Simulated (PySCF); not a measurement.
**SrO (SMILES [O][Sr]): TPSS/def2-TZVPP (core potential)**

Aim: the vertical ionisation energy of SrO at TPSS/def2-TZVPP (core potential), from 2 runs. 

The results are computed with PySCF 2.14.0.

3 further runs of the same task are left out: 3 set aside as unsound or not needed.

## 1. Starting point

SrO: 2 atoms, total charge 0, spin state singlet. As SMILES, `[O][Sr]`. Geometry: relaxed at PBE0-D4/def2-TZVP.

Bond lengths: O1–Sr2 1.912 Å.

## 2. The energy at TPSS/def2-TZVPP (core potential)

File run.py:

```python
from pyscf import gto, dft

system = gto.M(
    atom='''
O      0.000000     0.000000     0.086001
Sr     0.000000     0.000000     3.699441
''',
    basis='def2-tzvpp',
    ecp={'Sr': 'def2-svp'},
    spin=0,
    verbose=3,
    unit='bohr',
    max_memory=1860,
)

ks = dft.RKS(system)
ks.xc = 'tpss'
ks.conv_tol = 1e-10
ks.grids.level = 5
ks.kernel()
if not ks.converged:
    ks = ks.newton().run(ks.mo_coeff, ks.mo_occ)

e_final = ks.e_tot
print('Final energy', e_final)
```

The run is started by

```sh
$ OMP_NUM_THREADS=1 python run.py
```

What it wrote:

```text
converged SCF energy = -105.953174616047
Final energy -105.95317461604706
```

Wall time 10 s (1 thread of Arm Neoverse V1, shared host); peak memory 0.37 GiB.

## 3. The doublet cation, same level

File calc.py:

```python
from pyscf import gto, dft

mol = gto.M(
    atom='O 0.000000 0.000000 0.045510; Sr -0.000000 -0.000000 1.957660',
    charge=1,
    ecp={'Sr': 'def2-svp'},
    verbose=4,
    basis='def2-tzvpp',
    max_memory=1860,
    spin=1,
)

ks = dft.UKS(mol, xc='tpss')
ks.conv_tol = 1e-10
ks.grids.level = 5
ks.kernel()
if not ks.converged:
    ks = ks.newton().run(ks.mo_coeff, ks.mo_occ)

energy = ks.e_tot
print('Final energy', energy)
```

The run is started by

```sh
$ OMP_NUM_THREADS=1 python calc.py
```

What it wrote:

```text
PySCF version 2.14.0

[INPUT] num. atoms = 2
[INPUT] num. electrons = 17
[INPUT] charge = 1
[INPUT] spin (= nelec alpha-beta = 2S) = 1
[INPUT] symmetry False subgroup None
[INPUT] Mole.unit = angstrom
[INPUT] Symbol           X                Y                Z      unit          X                Y                Z       unit  Magmom
[INPUT]  1 O      0.000000000000   0.000000000000   0.045510000000 AA    0.000000000000   0.000000000000   0.086001435929 Bohr   0.0
[INPUT]  2 Sr     0.000000000000   0.000000000000   1.957660000000 AA    0.000000000000   0.000000000000   3.699441245016 Bohr   0.0

nuclear repulsion = 22.1395690053605
number of shells = 25
number of NR pGTOs = 106
number of NR cGTOs = 71
basis = def2-tzvpp
ecp = {'Sr': 'def2-svp'}

[... 35 lines left out ...]
WARN: HOMO -0.567991551182012 >= LUMO -0.56799155118201
[... 46 lines left out ...]
converged SCF energy = -105.7083707598  <S^2> = 0.75358718  2S+1 = 2.003584
Final energy -105.70837075979986
```

It took 18 s on 1 thread of Arm Neoverse V1, shared host; peak memory 0.38 GiB.

## 4. What came out

At TPSS/def2-TZVPP (core potential):

| quantity | value |
| --- | --- |
| singlet SrO: total energy | -105.95317 Eh |
| singlet SrO: dipole moment | 7.91 D |
| singlet SrO: HOMO energy | -3.52 eV |
| singlet SrO: LUMO energy | -2.12 eV |
| singlet SrO: HOMO–LUMO gap | 1.40 eV |
| doublet cation: total energy | -105.70837 Eh |
| doublet cation: HOMO energy (highest over α and β) | -11.74 eV |
| doublet cation: LUMO energy (lowest over α and β) | -10.14 eV |
| doublet cation: ⟨S²⟩ | 0.754 |
| vertical ionisation energy (to the doublet cation) | 6.661 eV |

**Reading.** The vertical ionisation energy comes to 6.66 eV (643 kJ/mol). The negative HOMO energy of the first species, 3.52 eV, lies 3.14 eV below that difference.
